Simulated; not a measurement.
# LiAgHg2: optical response, part 4 of 4

Aim: for LiAgHg2, relax the cell, tighten the relaxation for response calculations, compute the optical spectrum and estimate band transport.

DFT LDA, scalar-relativistic, plane waves, PAW. Earlier steps stand in the parts before. This is a trial structure built by rule; it need not be a known or stable form of this composition.

## 6. Dielectric function

input.yaml reads:

```yaml
crystal:
  lattice:
    - [3.3095664193, 0.0, 0.0]
    - [0.0, 3.3095664193, 0.0]
    - [0.0, 0.0, 6.2699817563]
  atoms:
    - { symbol: Li, position: [0.0, 0.0, 0.0] }
    - { symbol: Ag, position: [0.0, 0.0, 0.5] }
    - { symbol: Hg, position: [0.5, 0.5, 0.2360855036] }
    - { symbol: Hg, position: [0.5, 0.5, 0.7639144964] }
basis:
  ecutwfc: 420
kpoints:
  mp_grid: { grid: [14, 14, 8] }
hamiltonian:
  xc: lda
scf:
  occupations: { method: fermi_dirac, width: 0.15 }
  n_extra_bands: 16
output:
  eigenvalues: true
  optics: { e_range: [0, 14], sigma: 0.1, nscf_kmesh: { grid: [20, 20, 12] } }
checkpoint:
  read: start.run
  write: ck
  compress: false
  write_wavefunctions: false
  write_every: 100000
```

Standard output:

```text
Warning: RAYON_NUM_THREADS=1 ignored (pool sized by the plan → 1); use --threads N
scf.n_extra_bands = 16 over 31 filled bands (N_el = 62.0): the run solves 47 bands
Engine: dft, x86_64-unknown-linux-gnu
Pseudopotentials: kind: paw
Pseudopotential: Li, paw, valence charge 3, recommended cutoff 420 eV (normal), Li.paw
Pseudopotential: Ag, paw, valence charge 19, recommended cutoff 420 eV (normal), Ag.paw
Pseudopotential: Hg, paw, valence charge 20, recommended cutoff 420 eV (normal), Hg.paw
Functional definition: SPW92
  exchange = slater_x
  correlation = pw_c
Crystal: 4 atoms, lattice volume = 68.677 Å³
Basis set: ecut = 420 eV, 1357 PW (Γ)
Bands: 47, of which v1, the nominal top of the filled ones, is band 31 counted from 1 (30 counted from 0)
Symmetry: 16 space group operations
Space group: P4/mmm (ITA 123), of the structure as read, at distance tolerance 4.1e-5 Å
k-points: 180 of 1568
Non-local potential: Li, projectors of the file, l = 0: 3, l = 1: 2, l = 2: 1
Non-local potential: Ag, projectors of the file, l = 0: 3, l = 1: 2, l = 2: 2, l = 3: 1
Non-local potential: Hg, projectors of the file, l = 0: 3, l = 1: 2, l = 2: 2, l = 3: 1
PAW form: soft (Blöchl's): semilocal exchange-correlation on the pseudo side does not see the compensation charge
PAW frozen core: Ag, regenerated for the run's functional, and the local potential with it (the file was generated under x = pbe(κ = 0.804, μ = 0.2195149727645171), c = pbe(β = 0.06672455060314922))
PAW frozen core: Hg, regenerated for the run's functional, and the local potential with it (the file was generated under x = pbe(κ = 0.804, μ = 0.2195149727645171), c = pbe(β = 0.06672455060314922))
PAW one-centre angular grid: Li, 110 points (default); XC on 64 Gauss nodes
PAW one-centre angular grid: Ag, 590 points (default); XC on 64 Gauss nodes
PAW one-centre angular grid: Hg, 590 points (default); XC on 64 Gauss nodes
Initial density: read from a saved state, or passed on in memory by an earlier SCF of this step, an earlier step, the calling program or the single point that the run made first
Initial wavefunctions: pseudopotential atomic-orbital guess
Functional: x = slater, c = lda
iter 1 solved again at ethr=8.39e-9 eV; its pass at ethr=3.10e-3 eV (dr2=5.20e-6 eV) is discarded
SCF iter   1: F=—  HF=-34705.749755 eV  |F-HF|=—  |Δ(HF+E_count)|=         —  Δρ=2.01e-7  dr2=2.17e-11  ethr=8.39e-9  ⟨swp⟩=5.5  Hψ=59112  notcnv=0  defer=6
eigensolver tolerance schedule: the retry pair's looser diagonalisation over-reported the residual by 239368.81 of it (diagonalisation noise at 1.84 of the residual, at the tolerance the schedule requests for it); recorded, not acted on — ethr = c·dr2/N_el stays at c = 1.0e-1
preconditioner: auto → Kerker (q_TF=auto, 2.682 Å⁻¹)  [metal: Δε(μ)=0.020 eV  Ē_g=16.392 eV  σ=0.150 eV  W_gap=0.03  n_scr=16 (ndim 8)  ℏωp=26.9 eV  f_vac=0.000  D(μ)=0.92/eV (n_scr^D=2)]
SCF iter   2: F=—  HF=-34705.749755 eV  |F-HF|=—  |Δ(HF+E_count)|=   5.66e-8  Δρ=1.59e-7  dr2=1.38e-11  ethr=1.00e-12  ⟨swp⟩=3.2  Hψ=16992  notcnv=0  defer=3
SCF iter   3: F=-34705.749755 eV  HF=-34705.749755 eV  |F-HF|=7.28e-12  |Δ(HF+E_count)|=  1.46e-11  Δρ=8.73e-8  dr2=4.14e-12  ethr=1.00e-12  ⟨swp⟩=7.4  Hψ=25824  notcnv=0
SCF 1 converged in 3 iterations: F = -34705.749755 eV  dr2 = 4.14e-12
NSCF: frozen V_eff on 462 k-points
Optics k sum: 0 of 462 k-points
[...]
SCF converged after 3 iterations
Free energy (F): -34705.749755 eV
Harris-Foulkes:  -34705.749755 eV  (|F-HF|=7.28e-12)
Internal energy: -34705.680322 eV  (E = F + TS)
E sigma→0 (E₀):  -34705.715039 eV
Entropy (-TS):   -0.069433 eV (-17.358 meV/atom)
Fermi energy:    15.420942 eV
--- Per-component energies (eV) ---
  E_band       = -1099.577690
  E_kinetic    = 1761.243732
  E_local      = -7880.638432  (includes V_loc(G=0)·N_el)
  E_nonlocal   = 211.088899
  E_hartree    = 3451.410846
  E_xc         = -635.553019
  E_vxc        = -776.800775  (∫ρ·V_xc dr)
  E_paw        = -23097.341974  (= ΣΔE_a)
  E_vpaw       = -1317.294894  (= ΣTr[D̂ρ^β])
  E_aug_tail   = 0.001904  (compensation charges beyond the density's cutoff)
  E_ewald      = -8517.769272
  E_core_change = 1.876993  (= ΣΔE_core)
  E_smearing   = -0.069433  (= −TS)
  E_closure    = -0.000000  (closes the sum)
  Σ components = -34705.749755   (vs F -34705.749755, Δ=0.00e0)
--- Band table (eV; the first three rows and the last of 180) ---
  k-point 0: bands = ["-100.1288", "-100.1279", "-76.7415", "-48.4264", "-48.4025", "-48.4025", "-48.3998", "-48.3998", "-48.3916", "-40.3013", "-40.2780", "-40.2780", "-29.8044", "6.0291", "7.0275", "7.1524", "7.4237", "7.5572", "7.9953", "7.9953", "8.3644", "8.4689", "8.4689", "8.6023", "10.1364", "10.3721", "11.0366", "11.0366", "11.1017", "11.2777", "12.6955", "20.0743", "20.0743", "21.6959", "25.4232", "25.4936", "25.5313", "25.5313", "26.3426", "26.4914", "26.4914", "27.6957", "28.0063", "28.3432", "29.3920", "32.4530", "32.4530"]
  k-point 1: bands = ["-100.1288", "-100.1279", "-76.7415", "-48.4256", "-48.4025", "-48.4025", "-48.3999", "-48.3999", "-48.3923", "-40.3013", "-40.2780", "-40.2780", "-29.8044", "6.0955", "7.0569", "7.1638", "7.4011", "7.5430", "8.0040", "8.0040", "8.3700", "8.4641", "8.4641", "8.5959", "9.8039", "10.3753", "10.9905", "11.0235", "11.0235", "11.2786", "13.2527", "20.1927", "20.1927", "21.1925", "24.7517", "24.7517", "25.3567", "25.4951", "26.2675", "27.3201", "27.3201", "28.0015", "28.2951", "28.6333", "29.4487", "32.5259", "32.5259"]
  k-point 2: bands = ["-100.1287", "-100.1279", "-76.7415", "-48.4236", "-48.4023", "-48.4023", "-48.4000", "-48.4000", "-48.3944", "-40.3013", "-40.2780", "-40.2780", "-29.8044", "6.2787", "7.1529", "7.1956", "7.3398", "7.5047", "8.0260", "8.0260", "8.3849", "8.4515", "8.4515", "8.5791", "9.0917", "10.3828", "10.9210", "10.9921", "10.9921", "11.2808", "14.3759", "20.0171", "20.5381", "20.5381", "23.7040", "23.7040", "25.2708", "25.4986", "26.1943", "27.9907", "28.5125", "28.5125", "28.9582", "29.5996", "30.0151", "32.5969", "32.5969"]
  k-point 179: bands = ["-100.1282", "-100.1275", "-76.7402", "-48.4180", "-48.4139", "-48.4139", "-48.4122", "-48.4122", "-48.3962", "-40.2989", "-40.2928", "-40.2928", "-29.7981", "7.1895", "7.4191", "7.4191", "7.4320", "7.9133", "7.9133", "7.9878", "8.0034", "9.0302", "9.0524", "9.8972", "10.3173", "10.3173", "11.1649", "11.5195", "13.5739", "15.5581", "15.5581", "16.0188", "16.2787", "16.2787", "18.5274", "20.8140", "22.6359", "23.8587", "24.2006", "24.2006", "24.7461", "25.6871", "25.6871", "25.7625", "37.2194", "37.2194", "37.2531"]
```

Wall time 5.8 min (1 thread of an x86-64 CPU, shared host); peak memory 1.9 GiB.

The spectrum is a sum over interband transitions of independent particles, without local fields or excitons. The Drude term is undamped. The solved bands cover transitions up to 12.0 eV in what follows. From optics.tsv, light polarised along z:

```csv
E (eV),n,κ,reflectivity,α (10⁵ cm⁻¹)
0.5,1.12,14.68,0.98,7.44
1.0,3.42,7.27,0.81,7.37
1.5,2.01,6.46,0.84,9.82
2.0,1.67,5.44,0.82,11.03
2.5,0.79,4.23,0.85,10.71
3.0,0.62,3.39,0.82,10.31
3.5,0.51,2.79,0.80,9.91
4.0,0.43,2.22,0.75,8.98
4.5,0.64,1.69,0.54,7.73
5.0,0.87,1.53,0.40,7.73
5.5,1.02,1.42,0.33,7.89
6.0,0.95,1.51,0.37,9.15
6.5,0.93,1.37,0.33,9.00
7.0,0.97,1.23,0.28,8.71
7.5,0.98,1.22,0.28,9.31
8.0,0.94,1.15,0.26,9.30
8.5,0.92,1.03,0.22,8.84
9.0,0.99,1.05,0.22,9.54
9.5,0.98,0.99,0.20,9.50
10.0,0.92,1.01,0.22,10.27
10.5,0.88,0.93,0.20,9.86
11.0,0.90,0.87,0.18,9.70
11.5,0.92,0.84,0.16,9.80
12.0,0.88,0.83,0.17,10.05
```

## 7. Band transport

input.yaml: that of step 6 with these lines changed.

```diff
@@ -18,6 +18,5 @@
   occupations: { method: fermi_dirac, width: 0.15 }
-  n_extra_bands: 16
 output:
   eigenvalues: true
-  optics: { e_range: [0, 14], sigma: 0.1, nscf_kmesh: { grid: [20, 20, 12] } }
+  states_by_energy: {}
 checkpoint:
```

Standard output:

```text
Warning: RAYON_NUM_THREADS=1 ignored (pool sized by the plan → 1); use --threads N
band count auto-derived: 39 (N_el = 62.0; filled up to band 31; 38 by the electrons, moments and atoms)
[... 8 set-up lines as earlier in the session ...]
Crystal: 4 atoms, lattice volume = 68.677 Å³
Basis set: ecut = 420 eV, 1357 PW (Γ)
Bands: 39, of which v1, the nominal top of the filled ones, is band 31 counted from 1 (30 counted from 0)
[... 2 set-up lines as earlier in the session ...]
k-points: 180 of 1568
[... 12 set-up lines as earlier in the session ...]
iter 1 solved again at ethr=1.25e-8 eV; its pass at ethr=3.10e-3 eV (dr2=7.78e-6 eV) is discarded
SCF iter   1: F=—  HF=-34705.749755 eV  |F-HF|=—  |Δ(HF+E_count)|=         —  Δρ=1.83e-7  dr2=1.25e-11  ethr=1.25e-8  ⟨swp⟩=3.6  Hψ=43308  notcnv=0
eigensolver tolerance schedule: the retry pair's looser diagonalisation over-reported the residual by 623735.40 of it (diagonalisation noise at an unbounded share of the residual, at the tolerance the schedule requests for it); recorded, not acted on — ethr = c·dr2/N_el stays at c = 1.0e-1
preconditioner: auto → Kerker (q_TF=auto, 2.682 Å⁻¹)  [metal: Δε(μ)=0.020 eV  Ē_g=12.302 eV  σ=0.150 eV  W_gap=0.03  n_scr=16 (ndim 8)  ℏωp=26.9 eV  f_vac=0.000  D(μ)=0.92/eV (n_scr^D=2)]
SCF iter   2: F=-34705.749755 eV  HF=-34705.749755 eV  |F-HF|=7.28e-12  |Δ(HF+E_count)|=  4.73e-10  Δρ=1.28e-7  dr2=6.84e-12  ethr=1.00e-12  ⟨swp⟩=6.2  Hψ=26901  notcnv=0
SCF 1 converged in 2 iterations: F = -34705.749755 eV  dr2 = 6.84e-12
NSCF: frozen V_eff on 8 k-points
SCF converged after 2 iterations
Free energy (F): -34705.749755 eV
Harris-Foulkes:  -34705.749755 eV  (|F-HF|=7.28e-12)
Internal energy: -34705.680322 eV  (E = F + TS)
E sigma→0 (E₀):  -34705.715039 eV
Entropy (-TS):   -0.069433 eV (-17.358 meV/atom)
Fermi energy:    15.420942 eV
--- Per-component energies (eV) ---
  E_band       = -1099.577724
  E_kinetic    = 1761.243746
  E_local      = -7880.638476  (includes V_loc(G=0)·N_el)
  E_nonlocal   = 211.088904
  E_hartree    = 3451.410880
  E_xc         = -635.553020
  E_vxc        = -776.800777  (∫ρ·V_xc dr)
  E_paw        = -23097.341981  (= ΣΔE_a)
  E_vpaw       = -1317.294889  (= ΣTr[D̂ρ^β])
  E_aug_tail   = 0.001904  (compensation charges beyond the density's cutoff)
  E_ewald      = -8517.769272
  E_core_change = 1.876993  (= ΣΔE_core)
  E_smearing   = -0.069433  (= −TS)
  E_closure    = 0.000000  (closes the sum)
  Σ components = -34705.749755   (vs F -34705.749755, Δ=0.00e0)
--- Band table (eV; the first three rows and the last of 180) ---
  k-point 0: bands = ["-100.1288", "-100.1279", "-76.7415", "-48.4264", "-48.4025", "-48.4025", "-48.3998", "-48.3998", "-48.3916", "-40.3013", "-40.2780", "-40.2780", "-29.8044", "6.0291", "7.0275", "7.1524", "7.4237", "7.5572", "7.9953", "7.9953", "8.3644", "8.4689", "8.4689", "8.6023", "10.1364", "10.3721", "11.0366", "11.0366", "11.1017", "11.2777", "12.6955", "20.0743", "20.0743", "21.6959", "25.4232", "25.4936", "25.5313", "25.5313", "26.3426"]
  k-point 1: bands = ["-100.1288", "-100.1279", "-76.7415", "-48.4256", "-48.4025", "-48.4025", "-48.3999", "-48.3999", "-48.3923", "-40.3013", "-40.2780", "-40.2780", "-29.8044", "6.0955", "7.0569", "7.1638", "7.4011", "7.5430", "8.0040", "8.0040", "8.3700", "8.4640", "8.4640", "8.5959", "9.8039", "10.3753", "10.9905", "11.0235", "11.0235", "11.2786", "13.2527", "20.1927", "20.1927", "21.1925", "24.7517", "24.7517", "25.3567", "25.4951", "26.2675"]
  k-point 2: bands = ["-100.1287", "-100.1279", "-76.7415", "-48.4236", "-48.4023", "-48.4023", "-48.4000", "-48.4000", "-48.3944", "-40.3013", "-40.2780", "-40.2780", "-29.8044", "6.2787", "7.1529", "7.1956", "7.3398", "7.5047", "8.0260", "8.0260", "8.3849", "8.4515", "8.4515", "8.5791", "9.0917", "10.3828", "10.9210", "10.9921", "10.9921", "11.2808", "14.3759", "20.0171", "20.5381", "20.5381", "23.7040", "23.7040", "25.2708", "25.4986", "26.1943"]
  k-point 179: bands = ["-100.1282", "-100.1275", "-76.7402", "-48.4180", "-48.4139", "-48.4139", "-48.4122", "-48.4122", "-48.3962", "-40.2989", "-40.2928", "-40.2928", "-29.7981", "7.1895", "7.4191", "7.4191", "7.4320", "7.9133", "7.9133", "7.9878", "8.0034", "9.0302", "9.0524", "9.8972", "10.3173", "10.3173", "11.1649", "11.5195", "13.5739", "15.5581", "15.5581", "16.0188", "16.2787", "16.2787", "18.5274", "20.8140", "22.6359", "23.8587", "24.2006"]
```

Wall time 4.8 min (1 thread of an x86-64 CPU, shared host); peak memory 1 GiB.

From states_by_energy.tsv, Boltzmann transport with a constant relaxation time and rigid bands; the chemical potential follows from the electron count.

```csv
T (K),"S xx, yy, zz (μV/K)","σ/τ xx, yy, zz (10²⁰/(Ω·m·s))",plasma energy (eV)
300,"-0.2, -0.2, 0.7","11.2, 11.2, 12.9","7.40, 7.40, 7.95"
600,"-0.4, -0.4, 1.0","11.2, 11.2, 12.9","7.40, 7.40, 7.95"
900,"-0.8, -0.8, 1.0","11.2, 11.2, 12.9","7.41, 7.41, 7.96"
```

## 8. What came out

The summary covers parts 1 to 4. Changes of volume or cell count from the first structure of part 1.

| quantity | value |
| --- | --- |
| relaxed cell | a = 3.310 Å, b = 3.310 Å, c = 6.270 Å, α = 90.00°, β = 90.00°, γ = 90.00° |
| space group (0.01 Å) | P4/mmm (No. 123) |
| volume | 17.17 Å³/atom |
| formation energy (elements from runs with the same settings, not shown) | -0.26 eV/atom |
| highest peak of ε₂ (z) above 0.3 eV | 55.9 at 1.1 eV |
| reflectivity at 2.2 eV (z) | 0.86 |
| plasma energy from the transport run at 300 K | 7.40, 7.95 eV |
| states at the chemical potential | 0.95 per eV per cell |

What this shows: Relaxation lowered the volume by 10.3 %. The conductivity over τ varies by a factor of 1.2 between the axes. κe/(σT) is 2.44×10⁻⁸ W·Ω/K², against 2.44 for the Wiedemann–Franz law. Seebeck coefficients of a few μV/K are small differences, uncertain even in sign. Spin-orbit coupling is left out for Hg. For a metal these values are sensitive to the k mesh.
